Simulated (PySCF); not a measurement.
# C3H3LaO2 (La(mal)2+): the cost of one run

Method: PBE0, La def2-SVP with ECP46, O def2-SVP, C def2-SVP, H def2-SVP; scalar-relativistic core potentials, no spin–orbit coupling; program: PySCF 2.14.0.

1 further run of the same task is left out (for a known fault of the program).

### Step 1. Where the work starts

9 atoms, charge 2, spin multiplicity 1.

Bond lengths: La1–O2 2.560 Å, La1–O3 2.560 Å, O2–C4 1.270 Å, O3–C5 1.270 Å, C4–C6 1.405 Å, C4–H7 1.107 Å, C5–C6 1.405 Å, C5–H8 1.107 Å, C6–H9 1.080 Å. Angles: O2–La1–O3 66.3°, La1–O2–C4 139.6°, La1–O3–C5 139.6°, O2–C4–C6 125.3°, O2–C4–H7 115.6°, C6–C4–H7 119.1°, O3–C5–C6 125.3°, O3–C5–H8 115.6°, C6–C5–H8 119.1°, C4–C6–C5 124.0°, C4–C6–H9 118.0°, C5–C6–H9 118.0°.

Geometry (Å):

```
atom    x (Å)   y (Å)   z (Å)
 La1   0.0000  0.0000  0.0000
  O2   1.4000  0.0000  2.1433
  O3  -1.4000  0.0000  2.1433
  C4   1.2400  0.0000  3.4033
  C5  -1.2400  0.0000  3.4033
  C6   0.0000  0.0000  4.0633
  H7   2.1700  0.0000  4.0033
  H8  -2.1700  0.0000  4.0033
  H9   0.0000  0.0000  5.1433
```

Formal oxidation states: La +3. Ligands: mal is a β-dialdehyde anion (malondialdehyde).

### Step 2. SCF at the start, singlet

run.py (the lines that set the calculation)

```python
mol = gto.M(atom='''
La     0.00000     0.00000     0.00000
O      1.40000     0.00000     2.14330
O     -1.40000     0.00000     2.14330
C      1.24000     0.00000     3.40330
C     -1.24000     0.00000     3.40330
C      0.00000     0.00000     4.06330
H      2.17000     0.00000     4.00330
H     -2.17000     0.00000     4.00330
H      0.00000     0.00000     5.14330''',
    basis={'La': 'def2-SVP', 'O': 'def2-SVP', 'C': 'def2-SVP', 'H': 'def2-SVP'},
    ecp={'La': 'def2-SVP'},
    charge=2, spin=0)
mf = dft.RKS(mol, xc='PBE0')
mf.grids.atom_grid = (50, 194)  # f atoms: unpruned, at least (60, 302)
mf = mf.density_fit()  # fitting sets: La def2-universal-JKFIT, O def2-universal-JKFIT, C def2-universal-JKFIT, H def2-universal-JKFIT
mf.conv_tol = 1e-08; mf.max_cycle = 55
mf.kernel(dm0)  # dm0: free metal ions and neutral atoms
```

Command:

```bash
OMP_NUM_THREADS=2 python run.py
```

Q: Estimate wall time and peak memory on 2 threads of Arm Neoverse V1, shared host.

About 4.4 s, with a peak of 0.68 GiB.
